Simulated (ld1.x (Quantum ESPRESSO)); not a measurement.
# A PAW potential for barium, from input to tests

Task: generate the file, and judge it by its errors in other configurations, its logarithmic derivatives, its ghosts and its cutoff.

The numbers are computed with ld1.x (Quantum ESPRESSO) 7.5 (PBEsol, scalar-relativistic, spin-unpolarised reference atom).

**1. Settings**

Typed settings, in words:

- element: barium (Ba, Z = 56)
- type: PAW
- frozen core: [Kr] 4d10
- valence charge: 10
- reference configuration: 5s2 5p6 5d0 6s2 6p0
- partial waves: 5s (bound): rcut 2.10, rcutus 2.35 bohr; 6s (bound): rcut 2.10, rcutus 2.35 bohr; 5p (bound): rcut 2.95, rcutus 3.40 bohr; 6p (bound, empty): rcut 2.95, rcutus 3.40 bohr; 5d (bound, empty): rcut 2.30, rcutus 3.00 bohr; 5d channel at 0.45 Ry: rcut 2.30, rcutus 3.00 bohr; 4f channel at 0.25 Ry: rcut 3.00, rcutus 3.45 bohr; 4f channel at 2.6 Ry: rcut 3.00, rcutus 3.45 bohr
- local potential: all-electron potential smoothed inside 2.80 bohr (lloc = -1)
- core correction: Bessel-smoothed model core inside 1.75 bohr
- augmentation charge: BESSEL, radius 1.75 bohr

The nodes and maxima of the atom's own shells, from an earlier all-electron run, set the scale for the radii.

All-electron outer shells of the reference configuration (PBEsol, scalar-relativistic, ld1.x):

| shell | level (eV) | outermost node (bohr) | outermost maximum (bohr) |
| --- | --- | --- | --- |
| 4p | -180.78 | 0.35 | 0.65 |
| 4d | -89.61 | 0.32 | 0.70 |
| 5s | -33.70 | 0.80 | 1.47 |
| 5p | -18.74 | 0.86 | 1.67 |
| 6s | -3.25 | 1.97 | 4.16 |
| 5d | -2.03 | 1.00 | 2.49 |
| 6p | -1.23 | 2.36 | 5.40 |

**2. Generating the potential**

The input, Ba.in:

```
 &input
   title='Ba', zed=56., rel=1, dft='PBESOL', iswitch=3,
   config='[Xe] 4f-2 5d0 6s2 6p0',
   nld=4, rlderiv=3.75, eminld=-4.0, emaxld=5.0, deld=0.02
 /
 &inputp
   pseudotype=3, lpaw=.true., tm=.true., lloc=-1, rcloc=2.80,
   nlcc=.true., new_core_ps=.true., rcore=1.75,
   which_augfun='BESSEL', rmatch_augfun=1.75,
   file_pseudopw='Ba.UPF', file_wfcaegen='ae.wfc', file_wfcncgen='nc.wfc', file_beta='beta', file_chi='chi', file_wfcusgen='us.wfc'
 /
8
5S  1  0   2.00   0.00  2.10  2.35  0.0
6S  2  0   2.00   0.00  2.10  2.35  0.0
5P  2  1   6.00   0.00  2.95  3.40  0.0
6P  3  1   0.00   0.00  2.95  3.40  0.0
5D  3  2   0.00   0.00  2.30  3.00  0.0
5D  3  2   0.00   0.45  2.30  3.00  0.0
4F  4  3  -2.00   0.25  3.00  3.45  0.0
4F  4  3  -2.00   2.60  3.00  3.45  0.0
 &test
   configts(1)='5s2 5p6 5d0 6s2 6p0'
 /
```

On the command line:

```console
ld1.x < Ba.in > Ba.out
```

Output in Ba.out (without the banner and most projector matrices):

```text
     Program LD1 v.7.5
     --------------------------- All-electron run ----------------------------

     Ba
     scalar relativistic calculation

     atomic number is 56.00
     dft =PBESOL   lsd =0 sic =0 latt =0  beta=0.20 tr2=1.0E-14
     Exchange-correlation= PBESOL
                           (   1   4  10   8   0   0   0)
     mesh =1251 r(mesh) =  99.44933 a.u. xmin = -7.00 dx = 0.01250
     1 Ry =  13.60569312 eV, c = 137.03599908

     n l     nl                  e(Ry)          e(Ha)          e(eV)
     1 0     1S 1( 2.00)     -2737.2946     -1368.6473    -37242.7898
     2 0     2S 1( 2.00)      -432.6795      -216.3397     -5886.9044
     2 1     2P 1( 6.00)      -388.0417      -194.0208     -5279.5762
     3 0     3S 1( 2.00)       -91.3165       -45.6583     -1242.4245
     3 1     3P 1( 6.00)       -77.0084       -38.5042     -1047.7523
     4 0     4S 1( 2.00)       -17.9031        -8.9516      -243.5845
     4 1     4P 1( 6.00)       -13.2869        -6.6435      -180.7778
     3 2     3D 1(10.00)       -56.2159       -28.1079      -764.8561
     5 0     5S 1( 2.00)        -2.4771        -1.2386       -33.7033
     5 1     5P 1( 6.00)        -1.3775        -0.6887       -18.7413
     4 2     4D 1(10.00)        -6.5862        -3.2931       -89.6093
     5 2     5D 1( 0.00)        -0.1491        -0.0745        -2.0282
     6 0     6S 1( 2.00)        -0.2386        -0.1193        -3.2466
     6 1     6P 1( 0.00)        -0.0904        -0.0452        -1.2294

     final scf error:  1.0E-14 reached in  25 iterations

     Etot =  -16264.727133 Ry,   -8132.363567 Ha, -221292.886106 eV

     Ekin =   17169.493435 Ry,    8584.746717 Ha,  233602.858751 eV
     Encl =  -39362.846359 Ry,  -19681.423179 Ha, -535558.808002 eV
     Eh   =    6317.105718 Ry,    3158.552859 Ha,   85948.601827 eV
     Exc  =    -388.479928 Ry,    -194.239964 Ha,   -5285.538681 eV

     normalization and overlap integrals

     s(1S/1S) =  1.000000  <r> =   0.0256  <r2> =    0.0009  r(max) =   0.0164
     s(2S/2S) =  1.000000  <r> =   0.1098  <r2> =    0.0142  r(max) =   0.0930
     s(2P/2P) =  1.000000  <r> =   0.0962  <r2> =    0.0113  r(max) =   0.0742
     s(3S/3S) =  1.000000  <r> =   0.2921  <r2> =    0.0975  r(max) =   0.2657
     s(3P/3P) =  1.000000  <r> =   0.2901  <r2> =    0.0975  r(max) =   0.2591
     s(4S/4S) =  1.000000  <r> =   0.6741  <r2> =    0.5127  r(max) =   0.6217
     s(4P/4P) =  1.000000  <r> =   0.7158  <r2> =    0.5827  r(max) =   0.6535
     s(3D/3D) =  1.000000  <r> =   0.2667  <r2> =    0.0839  r(max) =   0.2148
     s(5S/5S) =  1.000000  <r> =   1.6374  <r2> =    3.0154  r(max) =   1.4728
     s(5P/5P) =  1.000000  <r> =   1.9200  <r2> =    4.1879  r(max) =   1.6689
     s(4D/4D) =  1.000000  <r> =   0.8007  <r2> =    0.7451  r(max) =   0.6957
     s(5D/5D) =  1.000000  <r> =   3.5499  <r2> =   15.4255  r(max) =   2.4897
     s(6S/6S) =  1.000000  <r> =   4.7654  <r2> =   25.6518  r(max) =   4.1564
     s(6P/6P) =  1.000000  <r> =   6.3770  <r2> =   46.3946  r(max) =   5.4040

     ------------------------ End of All-electron run ------------------------

     --------------------- Generating PAW atomic setup --------------------

      Generating local potential from pseudized AE potential:
      Matching radius rcloc =   2.8000

      Local pseudo, rcloc= 2.786 Estimated cut-off energy=     3.23 Ry

      Computing core charge for nlcc:

       r > 1.75 : true rho core
      Core charge pseudized with two Bessel functions
      Integrated core pseudo-charge :   4.68
      Wfc-us  5S rcutus= 2.339  Estimated cut-off energy=     9.78 Ry
      Wfc-us  6S rcutus= 2.339  Estimated cut-off energy=    18.84 Ry
      Wfc-us  5P rcutus= 3.403  Estimated cut-off energy=     7.53 Ry
      Wfc-us  6P rcutus= 3.403  Estimated cut-off energy=    14.10 Ry
      Wfc-us  5D rcutus= 3.003  Estimated cut-off energy=    12.50 Ry
      Wfc-us  5D rcutus= 3.003  Estimated cut-off energy=    14.75 Ry
      Wfc-us  4F rcutus= 3.489  Estimated cut-off energy=    20.58 Ry
      Wfc-us  4F rcutus= 3.489  Estimated cut-off energy=    17.95 Ry

     Required augmentation: BESSEL   radius:    1.750000
     Suggested rho cutoff for augmentation:  50.23 Ry

     Estimated PAW energy = -429.577691 Ryd

     The PAW screened D coefficients
     3.64525     1.24127     0.00000     0.00000     0.00000     0.00000
     0.00000     0.00000
     1.24127     0.41431     0.00000     0.00000     0.00000     0.00000
     0.00000     0.00000
     0.00000     0.00000    -0.43457     0.47669     0.00000     0.00000
     0.00000     0.00000
     0.00000     0.00000     0.47669     0.27369     0.00000     0.00000
     0.00000     0.00000
     0.00000     0.00000     0.00000     0.00000     0.03073     0.02907
     0.00000     0.00000
     0.00000     0.00000     0.00000     0.00000     0.02907     0.03268
     0.00000     0.00000
     0.00000     0.00000     0.00000     0.00000     0.00000     0.00000
    -0.06400     0.21663
     0.00000     0.00000     0.00000     0.00000     0.00000     0.00000
     0.21663     0.18519

     The PAW descreened D coefficients (US)
    -0.20243    -0.13588     0.00000     0.00000     0.00000     0.00000
     0.00000     0.00000
    -0.13588    -0.09162     0.00000     0.00000     0.00000     0.00000
     0.00000     0.00000
     0.00000     0.00000     2.24259    -0.84505     0.00000     0.00000
     0.00000     0.00000
     0.00000     0.00000    -0.84505    -1.43647     0.00000     0.00000
     0.00000     0.00000
     0.00000     0.00000     0.00000     0.00000     0.11823     0.15027
     0.00000     0.00000
     0.00000     0.00000     0.00000     0.00000     0.15027     0.17663
     0.00000     0.00000
     0.00000     0.00000     0.00000     0.00000     0.00000     0.00000
     1.47690     1.09508
     0.00000     0.00000     0.00000     0.00000     0.00000     0.00000
     1.09508     0.42238

     ------------------- End of pseudopotential generation -------------------

     [... the all-electron block is printed once more ...]


     Computing logarithmic derivative in   3.73750
     Computing logarithmic derivative in   3.73750
     Computing the partial wave expansion
     R is outside the sphere for l=    0 j= 0.00
     R is outside the sphere for l=    0 j= 0.00
     R is outside the sphere for l=    1 j= 0.00
     R is outside the sphere for l=    1 j= 0.00
     R is outside the sphere for l=    2 j= 0.00
     R is outside the sphere for l=    2 j= 0.00
     R is outside the sphere for l=    3 j= 0.00
     R is outside the sphere for l=    3 j= 0.00

     ---------------------- Testing the pseudopotential ----------------------

     Ba
     scalar relativistic calculation

     atomic number is 56.00   valence charge is 10.00
     dft = SLA  PW   PSX  PSC   lsd =0 sic =0 latt =0  beta=0.20 tr2=1.0E-14
     mesh =1251 r(mesh) =  99.44933 xmin = -7.00 dx = 0.01250

     n l     nl             e AE (Ry)        e PS (Ry)    De AE-PS (Ry)
     1 0     5S   1( 2.00)       -2.47715       -2.47730        0.00015
     2 1     5P   1( 6.00)       -1.37746       -1.37760        0.00014
     3 2     5D   1( 0.00)       -0.14907       -0.14910        0.00003
     2 0     6S   1( 2.00)       -0.23862       -0.23863        0.00001
     3 1     6P   1( 0.00)       -0.09036       -0.09033       -0.00003

     eps = 7.8E-15  iter = 29

     Etot =  -16264.727133 Ry,   -8132.363567 Ha, -221292.886106 eV
     Etotps =  -429.577689 Ry,    -214.788844 Ha,   -5844.702208 eV

     Ekin =      90.018512 Ry,      45.009256 Ha,    1224.764244 eV
     Encl =    -170.650706 Ry,     -85.325353 Ha,   -2321.821136 eV
     Ehrt =      39.533725 Ry,      19.766862 Ha,     537.883726 eV
     Ecxc =    -388.479219 Ry,    -194.239610 Ha,   -5285.529041 eV
     (Ecc =      -5.845486 Ry,      -2.922743 Ha,     -79.531884 eV)

     ---------------------- End of pseudopotential test ----------------------
```

Run time: 2.4 s. Hardware: 1 thread of Neoverse-V1, shared host. (Generation and the later configuration tests together.)

Partial waves on a coarse radial grid (AE all-electron, PS pseudo):

```
r (bohr)    6s AE    6s PS    6p AE    6p PS
   0.173  -0.0786  -0.1192   0.0625   0.0217
   0.345   0.0203  -0.2257  -0.0109   0.0829
   0.518   0.1506  -0.3103  -0.1069   0.1740
   0.690   0.0741  -0.3649  -0.0769   0.2794
   0.862  -0.0720  -0.3870   0.0116   0.3827
   1.035  -0.1873  -0.3772   0.0986   0.4682
   1.208  -0.2403  -0.3393   0.1582   0.5224
   1.380  -0.2362  -0.2798   0.1858   0.5376
   1.553  -0.1902  -0.2048   0.1859   0.5127
   1.725  -0.1188  -0.1213   0.1649   0.4523
   1.898  -0.0344  -0.0337   0.1292   0.3649
   2.070   0.0526   0.0531   0.0846   0.2630
   2.242   0.1364   0.1364   0.0353   0.1578
   2.415   0.2137   0.2137  -0.0160   0.0583
   2.588   0.2820   0.2820  -0.0668  -0.0284
   2.760   0.3402   0.3402  -0.1154  -0.0994
   2.932   0.3889   0.3889  -0.1611  -0.1565
   3.105   0.4289   0.4289  -0.2037  -0.2031
   3.278   0.4606   0.4606  -0.2429  -0.2429
   3.450   0.4848   0.4848  -0.2782  -0.2782
   3.623   0.5025   0.5025  -0.3100  -0.3100
   3.795   0.5143   0.5143  -0.3382  -0.3382
   3.968   0.5209   0.5209  -0.3629  -0.3629
   4.140   0.5228   0.5228  -0.3841  -0.3841
   4.312   0.5208   0.5208  -0.4020  -0.4020
   4.485   0.5152   0.5152  -0.4168  -0.4168
```

**3. Testing the new file in other configurations**

The input, Ba.test.in:

```
 &input
   title='Ba', zed=56., rel=1, dft='PBESOL', iswitch=2,
   config='[Xe] 4f-2 5d0 6s2 6p0'
 /
 &test
   file_pseudo='Ba.UPF', nconf=8,
   configts(1)='5s2 5p6 5d0 6s2 6p0',
   configts(2)='5s2 5p6 5d0 6s1 6p0',
   configts(3)='5s2 5p6 5d0 6s0 6p0',
   configts(4)='5s2 5p6 5d0 6s1.5 6p0',
   configts(5)='5s2 5p6 5d0 6s0 6p1',
   configts(6)='5s2 5p6 5d1 6s0 6p0',
   configts(7)='5s2 5p6 5d1 6s1 6p0',
   configts(8)='5s2 5p6 5d0 6s1 6p1'
 /
```

On the command line:

```console
ld1.x < Ba.test.in > Ba.test.out
```

Ba.test.out, the pseudopotential blocks:

```text
     ---------------------- Testing the pseudopotential ----------------------

     Ba
     scalar relativistic calculation

     atomic number is 56.00   valence charge is 10.00
     dft =SLA  PW   PSX  PSC   lsd =0 sic =0 latt =0  beta=0.20 tr2=1.0E-14
     mesh =1251 r(mesh) =  99.44933 xmin = -7.00 dx = 0.01250

     n l     nl             e AE (Ry)        e PS (Ry)    De AE-PS (Ry)
     1 0     5S   1( 2.00)       -2.47715       -2.47730        0.00015
     2 1     5P   1( 6.00)       -1.37746       -1.37760        0.00014
     3 2     5D   1( 0.00)       -0.14907       -0.14910        0.00003
     2 0     6S   1( 2.00)       -0.23862       -0.23863        0.00001
     3 1     6P   1( 0.00)       -0.09036       -0.09033       -0.00003

     eps = 9.6E-15  iter = 15

     Etot =  -16264.727133 Ry,   -8132.363567 Ha, -221292.886106 eV
     Etotps =  -429.577689 Ry,    -214.788844 Ha,   -5844.702204 eV

     Ekin =      90.018512 Ry,      45.009256 Ha,    1224.764249 eV
     Encl =    -170.650706 Ry,     -85.325353 Ha,   -2321.821137 eV
     Ehrt =      39.533725 Ry,      19.766862 Ha,     537.883725 eV
     Ecxc =    -388.479219 Ry,    -194.239610 Ha,   -5285.529041 eV
     (Ecc =      -5.845486 Ry,      -2.922743 Ha,     -79.531884 eV)

     ---------------------- End of pseudopotential test ----------------------

     ---------------------- Testing the pseudopotential ----------------------

     Ba
     [...]
     n l     nl             e AE (Ry)        e PS (Ry)    De AE-PS (Ry)
     1 0     5S   1( 2.00)       -2.89515       -2.88561       -0.00954  !
     2 1     5P   1( 6.00)       -1.79222       -1.78368       -0.00854  !
     3 2     5D   1( 0.00)       -0.52036       -0.51794       -0.00242
     2 0     6S   1( 1.00)       -0.55767       -0.55669       -0.00098
     3 1     6P   1( 0.00)       -0.36494       -0.36721        0.00228

     eps = 2.0E-15  iter = 32

     Etot =  -16264.331620 Ry,   -8132.165810 Ha, -221287.504874 eV
     Etotps =  -429.182536 Ry,    -214.591268 Ha,   -5839.325884 eV
     dEtot_ae =       0.395513 Ry
     dEtot_ps =       0.395152 Ry,   Delta E=       0.000361 Ry

     [...]
     ---------------------- End of pseudopotential test ----------------------

     ---------------------- Testing the pseudopotential ----------------------

     Ba
     [...]
     n l     nl             e AE (Ry)        e PS (Ry)    De AE-PS (Ry)
     1 0     5S   1( 2.00)       -3.38303       -3.37009       -0.01294  !
     2 1     5P   1( 6.00)       -2.27298       -2.26157       -0.01141  !
     3 2     5D   1( 0.00)       -0.94470       -0.94117       -0.00353
     2 0     6S   1( 0.00)       -0.89702       -0.89778        0.00076
     3 1     6P   1( 0.00)       -0.65088       -0.65902        0.00813  !

     eps = 3.7E-15  iter = 16

     Etot =  -16263.604432 Ry,   -8131.802216 Ha, -221277.610978 eV
     Etotps =  -428.456195 Ry,    -214.228097 Ha,   -5829.443505 eV
     dEtot_ae =       1.122701 Ry
     dEtot_ps =       1.121494 Ry,   Delta E=       0.001208 Ry

     [...]
     ---------------------- End of pseudopotential test ----------------------

     ---------------------- Testing the pseudopotential ----------------------

     Ba
     [...]
     n l     nl             e AE (Ry)        e PS (Ry)    De AE-PS (Ry)
     1 0     5S   1( 2.00)       -2.67634       -2.67218       -0.00416
     2 1     5P   1( 6.00)       -1.57539       -1.57166       -0.00373
     3 2     5D   1( 0.00)       -0.32696       -0.32606       -0.00090
     2 0     6S   1( 1.50)       -0.39427       -0.39390       -0.00037
     3 1     6P   1( 0.00)       -0.22347       -0.22429        0.00081

     eps = 3.6E-15  iter = 63

     Etot =  -16264.569351 Ry,   -8132.284676 Ha, -221290.739369 eV
     Etotps =  -429.419964 Ry,    -214.709982 Ha,   -5842.556251 eV
     dEtot_ae =       0.157782 Ry
     dEtot_ps =       0.157725 Ry,   Delta E=       0.000058 Ry

     [...]
     ---------------------- End of pseudopotential test ----------------------
```

4 tests gave no usable energy difference (5s2 5p6 5d0 6s0 6p1; 5s2 5p6 5d1 6s0 6p0; 5s2 5p6 5d1 6s1 6p0; 5s2 5p6 5d0 6s1 6p1); the test run stopped with "negative rho".

The tests as a table, with energies relative to 5s2 5p6 5d0 6s2 6p0.

```csv
valence configuration,charge,ΔE all-electron (eV),error AE − PS (meV)
5s2 5p6 5d0 6s1 6p0,+1,5.381,+4.9
5s2 5p6 5d0 6s0 6p0,+2,15.275,+16
5s2 5p6 5d0 6s1.5 6p0,+0.5,2.147,+0.8
```

**4. Scattering by logarithmic derivatives**

Taken from the files of the generation run. The phase is arctan(r·u′/u) with u = r·R, unwrapped, with energies in Ry. A pole is an energy at which the radial function vanishes at the test radius. The pseudo phase is shifted by a multiple of π to meet the all-electron one at the reference energy. Levels narrower than the energy grid can be missing from the poles. Left out: s, p, where the overlap operator is not positive , so their phases aren't trusted. The last column is the largest difference on the grid between −1 and +1 Ry.

| channel | radius (bohr) | reference (Ry) | poles AE | poles PS | window around the reference with phases within 0.05 rad (Ry) | largest difference near zero (rad) |
| --- | --- | --- | --- | --- | --- | --- |
| d | 3.74 | -0.15 | 0.30, 3.70 | 0.30, 3.35 | below 1.6 | 0.000 |
| f | 3.74 | 0.25 | 0.20, 2.27 | 0.21, 2.29 | 0.2 to 0.4 | 0.728 |

Phases (rad) along the scan:

```
E (Ry)    f AE    f PS    d AE    d PS
 -4.00   1.443   1.447   1.434   1.434
 -3.52   1.435   1.441   1.425   1.425
 -3.04   1.426   1.433   1.413   1.413
 -2.56   1.414   1.424   1.397   1.397
 -2.08   1.400   1.412   1.376   1.376
 -1.60   1.380   1.397   1.344   1.343
 -1.12   1.351   1.377   1.285   1.285
 -0.64   1.303   1.347   1.124   1.124
 -0.16   1.172   1.282  -0.599  -0.599
  0.32  -1.806  -1.790  -1.581  -1.581
  0.80  -2.323  -2.025  -1.761  -1.762
  1.28  -4.080  -3.083  -2.005  -2.010
  1.76  -4.565  -4.478  -3.200  -3.306
  2.24  -4.707  -4.698  -4.357  -4.401
  2.72  -4.803  -4.802  -4.570  -4.601
  3.20  -4.931  -4.902  -4.657  -4.690
  3.68  -5.395  -5.093  -4.711  -4.758
  4.16  -7.329  -6.080  -4.755  -4.840
  4.64  -7.674  -7.477  -4.803  -5.026
```

**5. Plane-wave convergence, by spherical Bessel functions**

A separate test, outside the generator: the pseudo-atom's Hamiltonian at the reference potential is diagonalised in spherical Bessel functions j_l(qr) that vanish at 20 bohr, with q² up to the cutoff.

No cutoffs are read. The overlap operator is not positive in s, p (lowest eigenvalue -0.409), so the test is not defined there. The ghost test is not conclusive.

**6. Outcome**

```
                                                quantity                                                value
                                                 cutoffs                                       not determined
                                            bound ghosts                                       not determined
                            largest test error (AE − PS)  +16 meV, for 5s2 5p6 5d0 6s0 6p0 (4 tests unsolved)
largest phase difference near zero energy, channels read                                            0.728 rad
         lowest eigenvalue of the overlap (Bessel basis)                                           -0.409 (p)
```

In words: The overlap operator is not positive definite in s, p, so a plane-wave run would break down once the basis is large enough. The worst unpolarised test, 5s2 5p6 5d0 6s0 6p0, is off by 16 meV on 15.3 eV; by total energies transferability rates as good where solved. The test run broke off, so later configurations gave nothing; the verdict rests on few tests. No cutoffs are read. Ghosts could not be judged. Near zero energy the largest phase difference among the channels read is 0.73 rad, in the f channel. These are tests on the free atom; a crystal test is still owed.
